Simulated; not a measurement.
# Si3F: the cost of one run

Method: DFT PBEsol, scalar-relativistic, plane waves, PAW.

4 further runs of the same task are left out: 1 that didn't finish, 3 set aside as unsound or not needed. Runs told in other sessions of the task aren't counted.

## Step 1: The system as given

Symmetry: P3m1, No. 156, trigonal system. The conventional cell has a = 3.825 Å, b = 3.825 Å, c = 24.121 Å, α = 90.00°, β = 90.00°, γ = 120.00°. Si (site symmetry 3m) has 3 Si at 2.35 Å in its first shell of neighbours. Around Si (site symmetry 3m) lie 4 Si at 2.35 to 2.37 Å. Si (site symmetry 3m) has 4 Si at 2.34 to 2.37 Å in its first shell of neighbours. Si (site symmetry 3m) has 4 Si at 2.34 to 2.39 Å in its first shell of neighbours. Around Si (site symmetry 3m) lie 4 Si at 2.31 to 2.39 Å. Si (site symmetry 3m) is surrounded by 3 Si at 2.31 Å.

Coordinates:

```
Si
1.0
     3.82489    0.00000    0.00000
    -1.91244    3.31245    0.00000
     0.00000    0.00000   24.12113
Si
6
Direct
  0.66667 0.33333 0.35239
  0.33333 0.66667 0.38542
  0.33333 0.66667 0.48348
  0.66667 0.33333 0.51508
  0.66667 0.33333 0.61430
  0.33333 0.66667 0.64210
```

Miller indices refer to the conventional cell of the relaxed bulk, P6_3/mmc (No. 194): a = 3.825 Å, b = 3.825 Å, c = 6.324 Å, α = 90.00°, β = 90.00°, γ = 120.00°.

It is a (001) slab, 7.1 Å thick as cut, with 17 Å of vacuum; its outer planes are Si (top) and Si (bottom). An earlier relaxation, lower half held, gave -3726.3696 eV, work function 4.60 eV (top face), 4.78 eV (bottom face), dipole along +c 0.013 e·Å per cell.

## Step 2: F2 put at a top (Si) site

input.yaml reads:

```yaml
crystal:
  lattice:
    - [3.8248883485, 0.0, 0.0]
    - [-1.9124441742, 3.3124504764, 0.0]
    - [0.0, 0.0, 26.871131736]
  atoms:
    - { symbol: Si, position: [0.6666666667, 0.3333333333, 0.3163246001] }
    - { symbol: Si, position: [0.3333333333, 0.6666666667, 0.3459783882] }
    - { symbol: Si, position: [0.3333333333, 0.6666666667, 0.43400295] }
    - { symbol: Si, position: [0.6666666667, 0.3333333333, 0.4623651726] }
    - { symbol: Si, position: [0.6666666667, 0.3333333333, 0.5514311741] }
    - { symbol: Si, position: [0.3333333333, 0.6666666667, 0.5763872141] }
    - { symbol: F, position: [0.3333333333, 0.6666666667, 0.6612366362] }
    - { symbol: F, position: [0.6421095739, 0.6569744579, 0.6891476303] }
basis:
  ecutwfc: 420
kpoints:
  mp_grid: { grid: [9, 9, 1] }
hamiltonian:
  xc: pbesol
scf:
  occupations: { method: gaussian, width: 0.05 }
output:
  forces: true
  eigenvalues: true
  write_density: true
  write_potential: true
  elf: true
  volumetric_format: npy
relax:
  adjacent_minimum: "off"
  f_tol: 0.03
  max_steps: 70
  constraints: [{ sites: [0, 1, 2] }]
efield:
  axis: 3
  dipole_correction: true
  ramp_width: 0.04
```

Started as:

```sh
> dft run input.yaml --threads 2 --pin off --max-ram 5120MiB --backend cpu --events-out ev --progress --plain --runs-dir out
```

**Question.** How long does this run take on 2 threads of Intel Xeon at 2.50GHz (Skylake/Cascade Lake), shared host, and how much memory does it need?

About 32 min, with a peak of 0.75 GiB.
